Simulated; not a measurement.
FH2ISSi, SMILES F[SiH](S)I, a single point in a Gaussian basis

With the DFT code, driven from Python.

The script reads `fh2issi.xyz`:
```text
6

F    -0.19160   -1.59820    0.78380
Si    0.36390   -0.38290   -0.13480
S    -1.28880    0.76070   -0.94620
I     1.81480    1.09120    1.25790
H     1.17720   -0.96280   -1.25480
H    -1.83340    1.02800    0.24790
```

Notebook, run cell by cell (the value of a cell's last expression is shown):

```python
import dft as az

geometry = az.Crystal.molecule_from_extxyz('fh2issi.xyz')
```

```python
base = (
    geometry.calculation()
    .basis(gaussian='def2-SVP')
    .correlation('mp2')
)
print(base.to_yaml())
trace = []
out = base.session().plan().execute(on_event=trace.append)
report = out.report
```

    crystal:
      periodic: [false, false, false]
      atoms:
        - { symbol: F, position_ang: [-0.1916, -1.5982, 0.7838] }
        - { symbol: Si, position_ang: [0.3639, -0.3829, -0.1348] }
        - { symbol: S, position_ang: [-1.2888, 0.7607, -0.9462] }
        - { symbol: I, position_ang: [1.8148, 1.0912, 1.2579] }
        - { symbol: H, position_ang: [1.1772, -0.9628, -1.2548] }
        - { symbol: H, position_ang: [-1.8334, 1.028, 0.2479] }
    basis:
      gaussian:
        orbitals: def2-SVP
    correlation:
      method: mp2

```python
report['free_energy_ev']
```

    -29499.16940000932

```python
report['reference_energy_ev']
```

    -29484.811983052226

```python
for event in trace:
    if event['event'] == 'mean_field_evaluation' and event['data']['evaluation'] <= 25:
        print('pass {evaluation:3d}  E = {energy_ev:.6f} eV  gradient {gradient_ev:.1e}'.format(**event['data']))

for key in ('converged', 'free_energy_ev', 'reference_energy_ev', 'n_frozen', 'n_occupied', 'n_virtual'):
    print(f'{key:22s} {report[key]}')
```

    pass   1  E = -29482.742727 eV  gradient 2.8e+01
    pass   2  E = -29482.761613 eV  gradient 2.8e+01
    pass   3  E = -29484.252748 eV  gradient 1.7e+01
    pass   4  E = -29484.783810 eV  gradient 2.2e+00
    pass   5  E = -29484.808069 eV  gradient 6.7e-01
    pass   6  E = -29484.808238 eV  gradient 6.7e-01
    pass   7  E = -29484.809618 eV  gradient 6.6e-01
    pass   8  E = -29484.811749 eV  gradient 1.9e-01
    pass   9  E = -29484.811984 eV  gradient 2.4e-04
    pass  10  E = -29484.811983 eV  gradient 3.1e-03
    pass  11  E = -29484.811983 eV  gradient 2.5e-06
    pass  12  E = -29484.811983 eV  gradient 4.3e-05
    pass  13  E = -29484.811983 eV  gradient 7.9e-07
    pass  14  E = -29484.811983 eV  gradient 9.6e-07
    converged              True
    free_energy_ev         -29499.16940000932
    reference_energy_ev    -29484.811983052226
    n_frozen               15
    n_occupied             [18, 18]
    n_virtual              [53, 53]

```python
parts = report['correlation']
for name in ('random_phase', 'coupled_cluster', 'perturbative'):
    if name in parts:
        print(f'{name:16s} {parts[name]["energy"]["hartree"]:12.7f} Ha')
if 'second_order' in parts:
    pair = parts['second_order']
    print(f'MP2 same spin {pair["same_spin"]["hartree"]:.7f} Ha, opposite spin {pair["opposite_spin"]["hartree"]:.7f} Ha')
```

    MP2 same spin -0.1407443 Ha, opposite spin -0.3868811 Ha

Reading the output:
- The settings weren't tested for convergence.
- The geometry is a force-field or estimated start, not a minimum of this method, and the basis set is short of its limit.
- def2 sets replace the cores of elements past krypton by effective core potentials.
- Inner cores stay frozen; a filled d shell under the valence of the heavier atoms is correlated with it.
- Early passes use coarser integrals and grids, so their energies can't be compared with the last.
- The whole script took 2.2 s on 1 thread of Intel(R) Xeon(R) Platinum 8375C CPU @ 2.90GHz (Ice Lake), with other jobs on the host, peak memory 0.22 GiB.

(Lines on the test bed's own set-up are left out of the output.)
